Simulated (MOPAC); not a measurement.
# HTeOF5 (Te(OH)F5) at PM3

Aim: the energy difference between two shapes of HTeOF5 (Te(OH)F5) at PM3, from 2 runs. 

Program for the calculation: MOPAC 23.2.5.

4 further runs of the same task are left out: 3 that didn't finish, 1 set aside as unsound or not needed.

### Step 1. The structure to begin with

HTeOF5 has 8 atoms, charge 0, and is taken as a singlet. SMILES: `O[Te](F)(F)(F)(F)F`. The shape comes from GFN2-xTB, which is rough for such elements, and wasn't checked as a minimum. This is one conformer, not always the lowest.

Bond lengths: Te1–O2 1.839 Å, Te1–F4 1.900 Å, Te1–F5 1.872 Å, Te1–F6 1.904 Å, Te1–F7 1.894 Å, Te1–F8 1.889 Å, O2–H3 0.960 Å. Some angles: O2–Te1–F4 175.8°, O2–Te1–F5 89.5°, O2–Te1–F6 94.3°, O2–Te1–F7 94.8°, O2–Te1–F8 94.3°, F4–Te1–F5 86.4°, F4–Te1–F6 89.9°, F4–Te1–F7 85.8°, F4–Te1–F8 85.5°, F5–Te1–F6 176.3°.

### Step 2. The polarisability at PM3

f5hote.mop reads:

```
PM3 STATIC 1SCF AUX(PRECISION=6) T=10M THREADS=1
job F5HOTe
O[Te](F)(F)(F)(F)F
Te     0.102750 +1    -0.027160 +1    -0.215010 +1
O      0.195270 +1     0.037550 +1     1.620470 +1
H     -0.677750 +1     0.208830 +1     1.982470 +1
F      0.144370 +1    -0.110680 +1    -2.112620 +1
F      1.972620 +1    -0.076780 +1    -0.290130 +1
F     -1.800170 +1     0.026600 +1    -0.262680 +1
F      0.072730 +1     1.852890 +1    -0.438760 +1
F     -0.009810 +1    -1.911250 +1    -0.283740 +1
```

Launch:

```console
mopac f5hote.mop
```

f5hote.out:

```text
MOPAC v23.2.5
PM3 CALCULATION RESULTS
[...]
           Empirical Formula: H O Te F5  =     8 atoms
      MOLECULAR POINT GROUP   :   C1
[...]
     SCF FIELD WAS ACHIEVED
[...]
          FINAL HEAT OF FORMATION =       -331.24225 KCAL/MOL =   -1385.91759 KJ/MOL
          COSMO AREA              =        128.74 SQUARE ANGSTROMS
          COSMO VOLUME            =        120.75 CUBIC ANGSTROMS
          IONIZATION POTENTIAL    =         15.444620 EV
          HOMO LUMO ENERGIES (EV) =        -15.445 -6.041
          NO. OF FILLED LEVELS    =         24
          MOLECULAR WEIGHT        =        239.5993         POINT GROUP:  C1
[...]
              NET ATOMIC CHARGES AND DIPOLE CONTRIBUTIONS
  ATOM NO.   TYPE          CHARGE      No. of ELECS.   s-Pop       p-Pop
    1         Te           3.422573        2.5774     0.46306     2.11437
    2          O          -0.866096        6.8661     1.81820     5.04789
    3          H           0.286674        0.7133     0.71333
    4          F          -0.546579        7.5466     1.75120     5.79538
    5          F          -0.551604        7.5516     1.76747     5.78413
    6          F          -0.595162        7.5952     1.79145     5.80371
    7          F          -0.578128        7.5781     1.78395     5.79418
    8          F          -0.571678        7.5717     1.78058     5.79110
 DIPOLE           X         Y         Z       TOTAL
 POINT-CHG.    -0.691     0.206     1.517     1.680
 HYBRID        -0.481     0.099     0.311     0.582
 SUM           -1.172     0.305     1.829     2.193
[...]
          CARTESIAN COORDINATES
    NO.       ATOM         X         Y         Z
     1        Te        0.0001   -0.0003    0.0522
     2         O       -0.1675   -0.0685    1.8822
     3         H       -1.0679   -0.3078    2.1158
     4         F        0.3037    0.1121   -1.8199
     5         F        1.7093    0.7364    0.2536
     6         F       -1.7255   -0.7359   -0.2754
     7         F       -0.7948    1.7101   -0.1163
     8         F        0.7043   -1.7470   -0.0897
 ENERGY OF "REORIENTED" SYSTEM WITHOUT FIELD:     -331.24225 Kcal/mol
[...]
 * JOB ENDED NORMALLY *
[...]
```

Run time: 0.1 s. Hardware: 1 thread of Arm Neoverse N1, shared host.

### Step 3. The distorted shape at the same level

f5hote.mop reads:

```
PM3 1SCF STATIC AUX(PRECISION=6) THREADS=1
PM3 polarizability

Te 0.118780 1 -0.020890 1 -0.237053 1
O 0.201573 1 0.065236 1 1.619186 1
H -0.681273 1 0.189385 1 1.974534 1
F 0.146378 1 -0.121886 1 -2.138410 1
F 1.988993 1 -0.044913 1 -0.258835 1
F -1.790166 1 0.053406 1 -0.270306 1
F 0.118324 1 1.865331 1 -0.437422 1
F -0.010768 1 -1.919222 1 -0.308801 1
```

Launch:

```console
mopac f5hote.mop
```

f5hote.out:

```text
MOPAC v23.2.5
PM3 CALCULATION RESULTS
[...]
           Empirical Formula: H O Te F5  =     8 atoms
      MOLECULAR POINT GROUP   :   C1
[...]
     SCF FIELD WAS ACHIEVED
[...]
          FINAL HEAT OF FORMATION =       -328.53676 KCAL/MOL =   -1374.59781 KJ/MOL
          COSMO AREA              =        126.21 SQUARE ANGSTROMS
          COSMO VOLUME            =        119.07 CUBIC ANGSTROMS
          IONIZATION POTENTIAL    =         15.317744 EV
          HOMO LUMO ENERGIES (EV) =        -15.318 -6.135
          NO. OF FILLED LEVELS    =         24
          MOLECULAR WEIGHT        =        239.5993         POINT GROUP:  C1
[...]
              NET ATOMIC CHARGES AND DIPOLE CONTRIBUTIONS
  ATOM NO.   TYPE          CHARGE      No. of ELECS.   s-Pop       p-Pop
    1         Te           3.407496        2.5925     0.46890     2.12360
    2          O          -0.854675        6.8547     1.81961     5.03507
    3          H           0.282920        0.7171     0.71708
    4          F          -0.545573        7.5456     1.75336     5.79221
    5          F          -0.548538        7.5485     1.76673     5.78181
    6          F          -0.593602        7.5936     1.79184     5.80176
    7          F          -0.574043        7.5740     1.78264     5.79140
    8          F          -0.573986        7.5740     1.78457     5.78942
 DIPOLE           X         Y         Z       TOTAL
 POINT-CHG.    -0.626     0.081     1.270     1.418
 HYBRID        -0.485     0.070     0.292     0.571
 SUM           -1.111     0.151     1.562     1.923
[...]
          CARTESIAN COORDINATES
    NO.       ATOM         X         Y         Z
     1        Te        0.0128   -0.0005    0.0425
     2         O        0.4784    0.3084    1.8167
     3         H        0.0621    1.1176    2.1217
     4         F       -0.4004   -0.4102   -1.7706
     5         F        1.2077   -1.4396    0.0428
     6         F       -1.1806    1.4902   -0.0240
     7         F        1.3630    1.1496   -0.6301
     8         F       -1.4819   -1.1059    0.4539
 ENERGY OF "REORIENTED" SYSTEM WITHOUT FIELD:     -328.53676 Kcal/mol
[...]
 * JOB ENDED NORMALLY *
[...]
```

Wall time 0.1 s (1 thread of Arm Neoverse N1, shared host).

### Step 4. Results

At PM3:

```
                              quantity            value
            first shape: dipole moment           2.19 D
              first shape: HOMO energy        -15.45 eV
              first shape: LUMO energy         -6.04 eV
            first shape: HOMO–LUMO gap          9.40 eV
        first shape: heat of formation  -331.2 kcal/mol
        distorted shape: dipole moment           1.92 D
          distorted shape: HOMO energy        -15.32 eV
          distorted shape: LUMO energy         -6.13 eV
        distorted shape: HOMO–LUMO gap          9.18 eV
    distorted shape: heat of formation  -328.5 kcal/mol
energy change with the atoms displaced         0.117 eV
```

What this shows: With the atoms displaced the energy rises by 0.12 eV (2.7 kcal/mol). The first shape isn't relaxed at this level, so the change isn't measured from a minimum.
